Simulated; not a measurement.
# Ge6Cl: the cost of one run

Computed with an electronic-structure code (DFT PBE, scalar-relativistic, plane waves, PAW, unless a step's input says otherwise).

1 further run of the same task is left out (set aside as unsound or not needed).

## Step 1: The starting structure

Symmetry: Fd-3m, No. 227, cubic system. The conventional cell has a = 5.762 Å, b = 5.762 Å, c = 5.762 Å, α = 90.00°, β = 90.00°, γ = 90.00°. Ge (site symmetry -43m) is surrounded by 4 Ge at 2.49 Å.

Coordinates:

```
CELL_PARAMETERS angstrom
0.00000 2.88079 2.88079
2.88079 0.00000 2.88079
2.88079 2.88079 0.00000
ATOMIC_POSITIONS crystal
Ge 0.50000 0.50000 0.50000
Ge 0.75000 0.75000 0.75000
```

It is the result of an earlier relaxation at this level (volume 23.91 Å³/atom; gap on the mesh: none (metal)).

## Step 4: Plan of the scan

Atoms count from 1 in the order of the input.

Cl is moved over the surface cell; relaxed at each place: the height of the adsorbate's atoms; substrate rigid; the origin of the map has the adsorbate above Ge5.

The axes are (1) position of Cl7 along the first surface vector, from above Ge5: 6 values from 0.000 to 0.833, periodic; (2) position of Cl7 along the second surface vector, from above Ge5: 6 values from 0.000 to 0.833, periodic.

Relaxed at each point: the height of the adsorbate's atoms; substrate rigid. Points are written as (first, second).

The two vectors of the plane (Å): (4.074, 0.000, 0.000); (0.000, 5.762, 0.000).

(The set-up runs are not shown.)

## Step 5: Point (3/6, 0/6) of the map's two axes

Contents of input.yaml:

```yaml
crystal:
  lattice:
    - [4.0740542216, 0.0, 0.0]
    - [0.0, 5.761582734, 0.0]
    - [0.0, 0.0, 19.5242196567]
  atoms:
    - { symbol: Ge, position: [0.5, 0.0, 0.204873745] }
    - { symbol: Ge, position: [0.0, 0.25, 0.204873745] }
    - { symbol: Ge, position: [0.0, 0.500515658, 0.3087424243] }
    - { symbol: Ge, position: [0.5, 0.749484342, 0.3087424243] }
    - { symbol: Ge, position: [0.5, 0.0069199668, 0.410987983] }
    - { symbol: Ge, position: [0.0, 0.2430800332, 0.410987983] }
    - { symbol: Cl, position: [1.0, 0.0069199668, 0.5218270647] }
basis:
  ecutwfc: 420
kpoints:
  mp_grid: { grid: [7, 5, 1] }
hamiltonian:
  xc: pbe
  pseudopotentials: { kind: paw, paw: { folder: soft_1 } }
scf:
  occupations: { method: gaussian, width: 0.1 }
output:
  forces: true
  eigenvalues: true
relax:
  adjacent_minimum: "off"
  f_tol: 0.025
  max_steps: 16
  constraints: [{ sites: [0, 1, 2, 3, 4, 5] }, { sites: [6], fix: xy }]
efield:
  axis: 3
  dipole_correction: true
  ramp_width: 0.04
```

The run is started by

```console
$ dft run input.yaml --threads 4 --pin off --max-ram 12288MiB --backend cpu --events-out ev --progress --plain --runs-dir out
```

**Question.** How long does this run take on 4 threads of Arm Neoverse N1, shared host, and how much memory does it need?

About 40 s, with a peak of 0.96 GiB.
